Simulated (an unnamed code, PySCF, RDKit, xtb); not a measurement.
**C2HGeSi: from the formula to a structure**

Given the formula C2HGeSi (odd number of electrons) and nothing else, which arrangement of the atoms is the most stable in the gas at 400 K, and what are its properties?

The funnel: GFN2-xTB relaxations, single points with a density functional, relaxations at B3LYP-D3(BJ)/def2-SVP, harmonic vibrations, and a last energy at a higher level. All values are calculated.

6 further runs of the same task are left out: 6 set aside as unsound or not needed.

## 1. Candidates

A program enumerates the bonding patterns with one Lewis structure each (two rings at most, one unusual centre or charged pair), with their diastereomers. O–O, O–halogen and N–halogen bonds and N–N–N chains are not drawn. That gives 47 candidates.

c114 [Si]1=[C]2[GeH]=[C]12; c151 [C+]#[SiH-][C]#[Ge]; c158 [CH]1=[C]2[Si]=[Ge]12; c170 [C]=[C]1[Si]=[GeH]1; c202 [C+]#[GeH-][C]#[Si]; c229 C#[Si][C]#[Ge]; c260 [SiH]1[C]2=[Ge]=[C]12; c266 [C]#C[Si]#[GeH]; c269 [Si]#C[CH]=[Ge]; c295 [C]#[Si][CH]=[Ge]; c315 [C]=[C]1[SiH]=[Ge]1; c340 [C]#[Ge][CH]=[Si]; c409 C1=[C]2[Ge]=[Si]12; c419 [Si]=C[C]#[Ge]; c437 [C]=[CH][Ge]#[Si]; c442 [C]#[Si-]1[CH]=[Ge+]1; c497 [Ge]=[Si]1[C]=C1; c512 [SiH]#C[C]#[Ge]; c513 [C]1=[C]2[Ge][Si@H]12; c520 [C]#[Ge][Si]#C; c529 [Si]=[C]1[C]=[GeH]1; c548 [C]#[Ge-]1[CH]=[Si+]1; c566 [C+]#[Ge-]1[C]=[SiH]1; c610 [Si]=[Ge]1[C]=[CH]1; c620 [C]#[Ge][C]#[SiH]; c624 [Si]=[C]1[CH]=[Ge]1; c662 [Ge]=[C]1[C]=[SiH]1; c681 [Si]1[C]2=[Ge][C@H]12; c683 [C]1=[Si-]2=[C+][GeH]12; c724 [C]1=[C]2[Si][Ge@H]12; c731 [C]#[C][Ge]#[SiH]; c740 [CH]#[Ge][C]#[Si]; c741 [C]=C[Si]#[Ge]; c763 [Ge]=[C]1C=[Si]1; c774 C#[C][Ge]#[Si]; c779 [C]#[Si][Ge]#[CH]; c791 [C]1=[Si]2[Ge][C@H]12; c792 [C]#C[SiH]=[Ge]; c796 [C]#[Si][C]#[GeH]; c829 [C]#[Si][GeH-]#[C+]; and 7 more.

Candidates are built by distance geometry, with a force field where one applies, in up to four conformers (letters a to d). 6 starts with atoms placed at random are added, to find patterns that the rules miss.

## 2. Cheap relaxation of all starts

All 100 starts are relaxed the same way. One of them, c792b (enumerated, embedded by distance geometry and UFF), in full:

start.xyz reads:

```xyz
5
c792b
C     -1.389841     1.839905    -0.840584
C     -0.791315     1.622067    -0.010096
Ge    -0.892029    -0.189397     3.179017
Si     0.126884     0.478712     1.460907
H      1.568329     0.136889     1.245522
```

Launch:

```bash
$ xtb start.xyz --gfn 2 --opt --uhf 1
```

Standard output (excerpt; [...] marks lines left out):

```text
* xtb version 6.7.1
[...]
          :  # basis functions                  29          :
[...]
          :  # electrons                        17          :
[...]
          :  Hamiltonian                  GFN2-xTB          :
[...]
          :  net charge                          0          :
          :  unpaired electrons                  1          :
[...]
   *** convergence criteria satisfied after 26 iterations ***
[...]
   *** GEOMETRY OPTIMIZATION CONVERGED AFTER 31 ITERATIONS ***
[...]
   *** convergence criteria satisfied after 3 iterations ***
[...]
         ::                     SUMMARY                     ::
         :::::::::::::::::::::::::::::::::::::::::::::::::::::
         :: total energy              -8.243261751028 Eh    ::
         :: gradient norm              0.000125977199 Eh/a0 ::
         :: HOMO-LUMO gap              1.348710125993 eV    ::
         ::.................................................::
         :: SCC energy                -8.351064034122 Eh    ::
         :: -> isotropic ES            0.002718320096 Eh    ::
         :: -> anisotropic ES         -0.000402331791 Eh    ::
         :: -> anisotropic XC          0.000646550340 Eh    ::
         :: -> dispersion             -0.004249406267 Eh    ::
         :: repulsion energy           0.107802283094 Eh    ::
         :: add. restraining           0.000000000000 Eh    ::
         :: total charge              -0.000000000000 e     ::
         :::::::::::::::::::::::::::::::::::::::::::::::::::::
[...]
         9        1.0000           -0.2913627              -7.9284 (HOMO)
        10                         -0.2417985              -6.5797 (LUMO)
[...]
          | TOTAL ENERGY               -8.243261751028 Eh   |
          | GRADIENT NORM               0.000125977199 Eh/α |
          | HOMO-LUMO GAP               1.348710125993 eV   |
           -------------------------------------------------
[...]
```

## 3. The minima found

97 of the 100 relaxations converged; 65 ended on a minimum already found. 32 distinct structures remain, the lowest 22 here:

```
label             start           SMILES after     spin  energy (kcal/mol)           note
c409a             drawn      [CH][C][Ge][Si] ‡  doublet                0.0  bonds changed
c837a             drawn           C#C[Si]#[Ge]  doublet                1.9               
c158b             drawn    [C]1[CH][Ge][Si]1 ‡  doublet                4.4               
c158a             drawn    [C]1[CH][Ge][Si]1 ‡  doublet                5.3               
 c516  random and drawn    [C]1[CH][Ge][Si]1 ‡  doublet                5.7               
c269a  drawn and random    [Si]=[C]1[CH]=[Ge]1  doublet                5.8  bonds changed
c114b  drawn and random      [Si][C][C][GeH] ‡  doublet                6.8  bonds changed
c763b             drawn    [C]1[CH][Si][Ge]1 ‡  doublet                7.7  bonds changed
c662b             drawn      [SiH][C][C][Ge] ‡  doublet               11.2  bonds changed
c947a             drawn    [C]1[C][GeH][Si]1 ‡  doublet               22.7  bonds changed
c724b             drawn    [C]1[C][GeH][Si]1 ‡  doublet               22.9  bonds changed
c266b             drawn      [C][C][Si][GeH] ‡  doublet               25.8               
 c054  random and drawn  [Si]1[C]2[Ge][CH]12 ‡  doublet               26.3               
c269b             drawn      [Si][C][CH][Ge] ‡  doublet               27.5               
c513a             drawn    [C]1[C][Ge][SiH]1 ‡  doublet               28.2  bonds changed
c792b             drawn    [C]=[C]1[SiH]=[Ge]1  doublet               29.2  bonds changed
c497a             drawn       [Ge]=[Si]1[C]=C1  doublet               29.6               
c497b             drawn       [Ge]=[Si]1[C]=C1  doublet               29.6               
c229a             drawn         C#[Si][C]#[Ge]  doublet               39.8               
 c582            random      [C][C][Ge][SiH] ‡  doublet               42.3               
c731a             drawn      [C][C][Ge][SiH] ‡  doublet               42.3               
c960b             drawn  [SiH]1[C]2[Ge][C]12 ‡  doublet               42.4  bonds changed
```

‡ marks the bonded skeleton alone, with all bonds drawn single: no Lewis structure was assigned that passes a check against the bond lengths.

GFN2-xTB has no spin polarisation, so it can't rank spin states and is rough for open shells.

## 4. Single points on the low minima

A choice of the minima (the low ones first, few conformers of a pattern, up to a cap) and the lowest that fell apart get a single point at r2SCAN-D4/def2-SVP on the tight-binding geometry, and one at HF/STO-3G for comparison. Within 30 kcal/mol but not screened, among others: c516, c497b. The first, c409a:

input.yaml reads:

```yaml
crystal:
  periodic: [false, false, false]
  atoms:
    - {symbol: C, position_ang: [-0.696524, 1.766678, 0.290358]}
    - {symbol: C, position_ang: [-0.048419, 0.936114, 0.884933]}
    - {symbol: Ge, position_ang: [1.196747, -0.304262, 1.739500]}
    - {symbol: Si, position_ang: [-0.905939, -1.027062, 2.531115]}
    - {symbol: H, position_ang: [-1.276346, 2.484640, -0.220998]}
basis:
  gaussian: {orbitals: def2-SVP}
magnetization: {spin_polarized: true, initial_magnetization: 1}
hamiltonian: {xc: r2scan, dispersion: d4}
scf: {lower_state_search: "off"}
output: {orbitals: {seedname: orbitals}}
```

Launch:

```bash
$ dft run input.yaml --threads 1 --pin off --max-ram 2610MiB --events-out events.jsonl --progress --plain --runs-dir runs
```

Standard output (excerpt; [...] marks lines left out):

```text
Warning: RAYON_NUM_THREADS=1 ignored (pool sized by the plan → 1); use --threads N
Functional definition: r2SCAN
  name "r2SCAN"
[...]
921 factors; their error is unknown
[...]
mean field -66468.14242539 eV, -2442.6591804078 hartree, gradient 7.5e-6 eV, S^2 0.759078; 0 other end points of the search recorded, 0 dependent functions left out
reference -66468.14243560 eV, -2442.6591807831 hartree; 30, 29 occupied and 53, 54 virtual orbitals, 921 factors
Total energy: -66468.17779696 eV, -2442.6604802890 hartree
Checks for a lower state left out: stability, starts, cluster_reference, orbital_swaps, neighbouring_geometries, increment
```

It took 3.3 s on 1 thread of Intel Xeon 6975P-C (Granite Rapids), shared host.

Relative energies in kcal/mol, each column from its lowest structure that stays in one piece:

```
label                 SMILES     spin  GFN2-xTB  HF/STO-3G  r2SCAN-D4/def2-SVP
c763b    [C]1[CH][Si][Ge]1 ‡  doublet       7.7        0.0                 0.0
c158a    [C]1[CH][Ge][Si]1 ‡  doublet       5.3       15.4                 1.6
c158b    [C]1[CH][Ge][Si]1 ‡  doublet       4.4       11.3                 3.0
c269a    [Si]=[C]1[CH]=[Ge]1  doublet       5.8        0.8                11.7
c837a           C#C[Si]#[Ge]  doublet       1.9       32.9                21.7
c662b      [SiH][C][C][Ge] ‡  doublet      11.2        7.8                22.7
c114b      [Si][C][C][GeH] ‡  doublet       6.8       13.6                27.5
c409a      [CH][C][Ge][Si] ‡  doublet       0.0       24.9                30.4
c269b      [Si][C][CH][Ge] ‡  doublet      27.5       24.8                31.5
 c054  [Si]1[C]2[Ge][CH]12 ‡  doublet      26.3       28.3                35.6
c724b    [C]1[C][GeH][Si]1 ‡  doublet      22.9       36.4                36.8
c513a    [C]1[C][Ge][SiH]1 ‡  doublet      28.2       30.8                38.1
c497a       [Ge]=[Si]1[C]=C1  doublet      29.6       71.6                39.8
c792b    [C]=[C]1[SiH]=[Ge]1  doublet      29.2       61.4                48.1
c947a    [C]1[C][GeH][Si]1 ‡  doublet      22.7       51.4                50.3
c266b      [C][C][Si][GeH] ‡  doublet      25.8       86.8                67.2
```

‡ marks the bonded skeleton alone, with all bonds drawn single: no Lewis structure was assigned that passes a check against the bond lengths.

Measured from c763b, GFN2-xTB misplaces c266b by 49 kcal/mol against r2SCAN-D4/def2-SVP, so minima dropped on its energies alone could hide the lowest isomer.

## 5. A second chance for lost patterns

Some ordinary bonding patterns rearranged or fell apart under GFN2-xTB. Their starts are relaxed at r2SCAN-D4/def2-SVP instead (label ending in r). The first, c114ar:

input.yaml reads:

```yaml
crystal:
  periodic: [false, false, false]
  atoms:
    - symbol: C
      position_ang: [-1.413020, 0.558948, 1.112477]
    - symbol: C
      position_ang: [-0.540841, 1.385360, 0.303058]
    - symbol: Ge
      position_ang: [0.780996, 0.428092, 1.461500]
    - symbol: Si
      position_ang: [-2.319602, 1.510668, 0.063981]
    - symbol: H
      position_ang: [1.698490, 0.004783, 2.222995]
basis:
  gaussian:
    orbitals: def2-SVP
magnetization:
  spin_polarized: true
  initial_magnetization: 1
hamiltonian:
  xc: {name: r2SCAN}
  dispersion: d4
relax:
  f_tol: 0.01
output:
  orbitals: {seedname: orbitals}
```

Launch:

```bash
$ dft run input.yaml --threads 1 --pin off --max-ram 2610MiB --events-out events.jsonl --progress --plain --runs-dir runs
```

Standard output (excerpt; [...] marks lines left out):

```text
Warning: RAYON_NUM_THREADS=1 ignored (pool sized by the plan → 1); use --threads N
[...]
[... 2 set-up lines as earlier in the session ...]
[...]
921 factors; their error is unknown
[...]
mean field -66464.50429415 eV, -2442.5254815507 hartree, gradient 7.1e-6 eV, S^2 0.771509; 0 other end points of the search recorded, 0 dependent functions left out
[...]
reference -66464.50430494 eV, -2442.5254819474 hartree; 30, 29 occupied and 53, 54 virtual orbitals, 921 factors
[...]
Atom 0 at    -1.186445     0.371905     1.021074 Å, force    -0.001099    -0.001441     0.002877 eV/Å
Atom 1 at    -0.464133     1.419964     0.380976 Å, force     0.005734     0.004304    -0.001086 eV/Å
Atom 2 at     0.706552     0.066501     1.070715 Å, force    -0.002801    -0.001955    -0.004185 eV/Å
Atom 3 at    -2.285635     1.647331     0.282321 Å, force     0.000102    -0.002673     0.001113 eV/Å
Atom 4 at     1.435685     0.382150     2.408924 Å, force    -0.001936     0.001765     0.001281 eV/Å
Dipole moment:     0.223642    -0.117371     0.059230 e Å
```

Wall time 40 s (1 thread of Intel Xeon 6975P-C (Granite Rapids), shared host).

Energies at r2SCAN-D4/def2-SVP after that relaxation, from the lowest structure of the screen (which was not relaxed at this level):

```
 label                 SMILES     spin  energy (kcal/mol)
c114ar  [Si]1[C]2[GeH][C]12 ‡  doublet               49.9
```

‡ marks the bonded skeleton alone, with all bonds drawn single: no Lewis structure was assigned that passes a check against the bond lengths.

## 6. Relaxing the best candidates

4 candidates are relaxed at B3LYP-D3(BJ)/def2-SVP (chosen among the lowest in one piece). The first, c763b:

input.yaml reads:

```yaml
basis:
  gaussian:
    orbitals: def2-SVP
crystal:
  periodic: [false, false, false]
  atoms:
    - {symbol: C, position_ang: [-0.509050, 0.954776, 0.336510]}
    - {symbol: C, position_ang: [0.248760, 0.184322, 1.136988]}
    - {symbol: Ge, position_ang: [-1.749323, 2.309349, 0.245957]}
    - {symbol: Si, position_ang: [-0.570110, 1.183212, 2.459631]}
    - {symbol: H, position_ang: [0.955733, -0.603058, 0.964602]}
magnetization:
  spin_polarized: true
  initial_magnetization: 1
hamiltonian:
  xc: {name: B3LYP}
  dispersion: d3bj
relax:
  f_tol: 0.003
```

Launch:

```bash
$ dft run input.yaml --threads 1 --pin off --max-ram 2610MiB --events-out events.jsonl --progress --plain --runs-dir runs
```

Standard output (excerpt; [...] marks lines left out):

```text
Warning: RAYON_NUM_THREADS=1 ignored (pool sized by the plan → 1); use --threads N
[...]
Functional definition: B3LYP
  name "B3LYP"
[...]
898 factors; integrals over basis functions are off by at most 2.2e-4 eV
[...]
mean field -66473.23444581 eV, -2442.8463087069 hartree, gradient 5.4e-5 eV, S^2 0.757435; 2 other end points of the search recorded, 0 dependent functions left out
[...]
Atom 0 at    -0.512802     0.965574     0.416873 Å, force     0.001252    -0.001202     0.001610 eV/Å
Atom 1 at     0.274660     0.155757     1.128368 Å, force    -0.002112     0.002052    -0.002806 eV/Å
Atom 2 at    -1.784242     2.347476     0.249319 Å, force     0.000459    -0.000532    -0.000078 eV/Å
Atom 3 at    -0.595855     1.205732     2.384606 Å, force     0.000455    -0.000460     0.000330 eV/Å
Atom 4 at     0.994247    -0.645939     0.964522 Å, force    -0.000056     0.000142     0.000944 eV/Å
Dipole moment:     0.158913    -0.160880     0.177216 e Å
```

Wall time 37 s (1 thread of Intel Xeon 6975P-C (Granite Rapids), shared host).

Energy change by step (eV): 0.0000, -0.1111, -0.1523, -0.1550, -0.1554, -0.1558, -0.1559, -0.1561, -0.1561, -0.1562, -0.1562, -0.1562.

After the run. Bond lengths: C1–C2 1.335 Å, C1–Ge3 1.885 Å, C1–Si4 1.984 Å, C2–Si4 1.854 Å, C2–H5 1.090 Å. Angles: C1–C2–Si4 75.0°, C2–C1–Ge3 152.9°, C2–C1–Si4 64.5°, Ge3–C1–Si4 88.3°, C1–Si4–C2 40.5°, C1–C2–H5 139.1°, Si4–C2–H5 145.9°. A long bond or contact: Ge3–Si4 2.697 Å.

## 7. The relaxed candidates

```
label     spin  r2SCAN-D4/def2-SVP (kcal/mol)  B3LYP-D3(BJ)/def2-SVP, relaxed (kcal/mol)  time                                 note
c763b  doublet                            0.0                                        0.0  37 s  rearranged to [CH]1[C]2[Ge][Si]12 ‡
c158b  doublet                            3.0                                        1.1  60 s                same minimum as c158a
c158a  doublet                            1.6                                        1.1  31 s  rearranged to [CH]1[C]2[Si][Ge]12 ‡
c269a  doublet                           11.7                                        1.1  57 s                same minimum as c158a
```

‡ marks the bonded skeleton alone, with all bonds drawn single: no Lewis structure was assigned that passes a check against the bond lengths.

c763b: Bond lengths: C1–C2 1.335 Å, C1–Ge3 1.885 Å, C1–Si4 1.984 Å, C2–Si4 1.854 Å, C2–H5 1.090 Å. Angles: C1–C2–Si4 75.0°, C2–C1–Ge3 152.9°, C2–C1–Si4 64.5°, Ge3–C1–Si4 88.3°, C1–Si4–C2 40.5°, C1–C2–H5 139.1°, Si4–C2–H5 145.9°. A long bond or contact: Ge3–Si4 2.697 Å.

c158b: Bond lengths: C1–C2 1.316 Å, C1–Ge3 2.036 Å, C2–Ge3 2.084 Å, C2–Si4 1.809 Å, C1–H5 1.087 Å. Angles: C1–C2–Ge3 69.4°, C1–C2–Si4 151.9°, Ge3–C2–Si4 82.5°, C2–C1–Ge3 73.4°, C1–Ge3–C2 37.2°, C2–C1–H5 143.6°, Ge3–C1–H5 143.0°. A long bond or contact: Ge3–Si4 2.576 Å.

c158a: Bond lengths: C1–C2 1.316 Å, C1–Ge3 2.036 Å, C2–Ge3 2.084 Å, C2–Si4 1.809 Å, C1–H5 1.087 Å. Angles: C1–C2–Ge3 69.4°, C1–C2–Si4 151.9°, Ge3–C2–Si4 82.5°, C2–C1–Ge3 73.4°, C1–Ge3–C2 37.2°, C2–C1–H5 143.6°, Ge3–C1–H5 143.0°. A long bond or contact: Ge3–Si4 2.576 Å.

c269a: Bond lengths: C1–C2 1.316 Å, C1–Ge3 2.084 Å, C2–Ge3 2.036 Å, C1–Si4 1.809 Å, C2–H5 1.087 Å. Angles: C1–C2–Ge3 73.4°, C2–C1–Ge3 69.4°, C2–C1–Si4 151.9°, Ge3–C1–Si4 82.5°, C1–Ge3–C2 37.2°, C1–C2–H5 143.6°, Ge3–C2–H5 143.0°. A long bond or contact: Ge3–Si4 2.576 Å.

## 8. Are they minima? Harmonic frequencies

The lowest few in one piece go on as finalists. Harmonic vibrations at B3LYP-D3(BJ)/def2-SVP test each finalist and give the zero-point energy and the thermal terms. The first, c763b:

input.yaml reads:

```yaml
crystal:
  periodic: [false, false, false]
  atoms:
    - {symbol: C, position_ang: [-0.512802, 0.965574, 0.416873]}
    - {symbol: C, position_ang: [0.274660, 0.155757, 1.128368]}
    - {symbol: Ge, position_ang: [-1.784242, 2.347476, 0.249319]}
    - {symbol: Si, position_ang: [-0.595855, 1.205732, 2.384606]}
    - {symbol: H, position_ang: [0.994247, -0.645939, 0.964522]}
basis:
  gaussian:
    orbitals: def2-SVP
phonons: {}
magnetization:
  spin_polarized: true
  initial_magnetization: 1
scf:
  lower_state_search: "off"
hamiltonian:
  xc: {name: B3LYP}
  dispersion: d3bj
```

Launch:

```bash
$ dft run input.yaml --threads 1 --pin off --max-ram 2610MiB --events-out events.jsonl --progress --plain --runs-dir runs
```

Standard output (excerpt; [...] marks lines left out):

```text
Warning: RAYON_NUM_THREADS=1 ignored (pool sized by the plan → 1); use --threads N
[... 2 set-up lines as earlier in the session ...]
[...]
898 factors; integrals over basis functions are off by at most 2.3e-4 eV
[...]
mean field -66473.39433625 eV, -2442.8521845722 hartree, gradient 3.1e-6 eV, S^2 0.758944; 0 other end points of the search recorded, 0 dependent functions left out
[...]
Atom 3 at    -0.595855     1.205732     2.384606 Å, force     0.000476    -0.000486     0.000290 eV/Å
Atom 4 at     0.994247    -0.645939     0.964522 Å, force    -0.000059     0.000144     0.000923 eV/Å
Dipole moment:     0.158913    -0.160880     0.177215 e Å
Vibrations: 100.44 309.39 491.15 575.01 606.23 642.80 924.73 1491.06 3237.93 cm⁻¹, zero-point energy 0.519416 eV
Checks for a lower state left out: stability, starts, cluster_reference, orbital_swaps, neighbouring_geometries, increment
```

Run time: 57 s. Hardware: 1 thread of Intel Xeon 6975P-C (Granite Rapids), shared host.

## 9. Thermal terms of the finalists

At 400 K and 1 atm, ideal gas, rigid rotor and harmonic oscillator:

```
label                 SMILES     spin  point group  lowest mode (cm⁻¹)  zero-point (kcal/mol)  G − E (kcal/mol)
c763b  [CH]1[C]2[Ge][Si]12 ‡  doublet           Cs                 100                   12.0             -14.7
c158a  [CH]1[C]2[Si][Ge]12 ‡  doublet           Cs                 120                   11.7             -14.9
```

‡ marks the bonded skeleton alone, with all bonds drawn single: no Lewis structure was assigned that passes a check against the bond lengths.

## 10. The final energy

Each finalist gets a single point at CCSD(T)/def2-SVP.

c763b, CCSD(T)/def2-SVP:

input.yaml, as its differences from that of step 8:

```diff
@@ -11,3 +11,2 @@
     orbitals: def2-SVP
-phonons: {}
 magnetization:
@@ -15,6 +14,6 @@
   initial_magnetization: 1
+correlation:
+  method: ccsd_t
+  frozen_orbitals: {Ge: 9, H: 0, Si: 5, C: 1}
 scf:
-  lower_state_search: "off"
-hamiltonian:
-  xc: {name: B3LYP}
-  dispersion: d3bj
+  omitted_lower_state_checks: [cluster_reference]
```

Launch:

```bash
$ dft run input.yaml --threads 1 --pin off --max-ram 2610MiB --events-out events.jsonl --progress --plain --runs-dir runs
```

Standard output (excerpt; [...] marks lines left out):

```text
Warning: RAYON_NUM_THREADS=1 ignored (pool sized by the plan → 1); use --threads N
Functional definition: HF
  name "HF"
[...]
826 factors; integrals over basis functions are off by at most 8.4e-4 eV
[...]
mean field -66398.27883353 eV, -2440.0917407625 hartree, gradient 2.1e-6 eV, S^2 0.843481; 5 other end points of the search recorded, 0 dependent functions left out
16 core orbitals not correlated: weight in the atoms' cores, before any rotation towards them, 1.000 or more for the frozen orbitals, at most 0.000 for the correlated occupied ones
reference -66398.27883353 eV, -2440.0917407625 hartree; 14, 13 occupied and 53, 54 virtual orbitals, 826 factors
second order -14.42251029 eV of doubles, -0.00000000 eV of singles
cycle   1  -14.19652502 eV  change    2.3e-1 eV  update   1.3e-1
[...]
cycle  12  -14.93555870 eV  change    1.0e-5 eV  update   2.9e-5
perturbative correction -0.76242295 eV, -0.0280185266 hartree
Total energy: -66413.97681518 eV, -2440.6686309477 hartree
Checks for a lower state left out: cluster_reference
```

Wall time 12 s (1 thread of Intel Xeon 6975P-C (Granite Rapids), shared host).

(Part 1 of 2 ends here.)
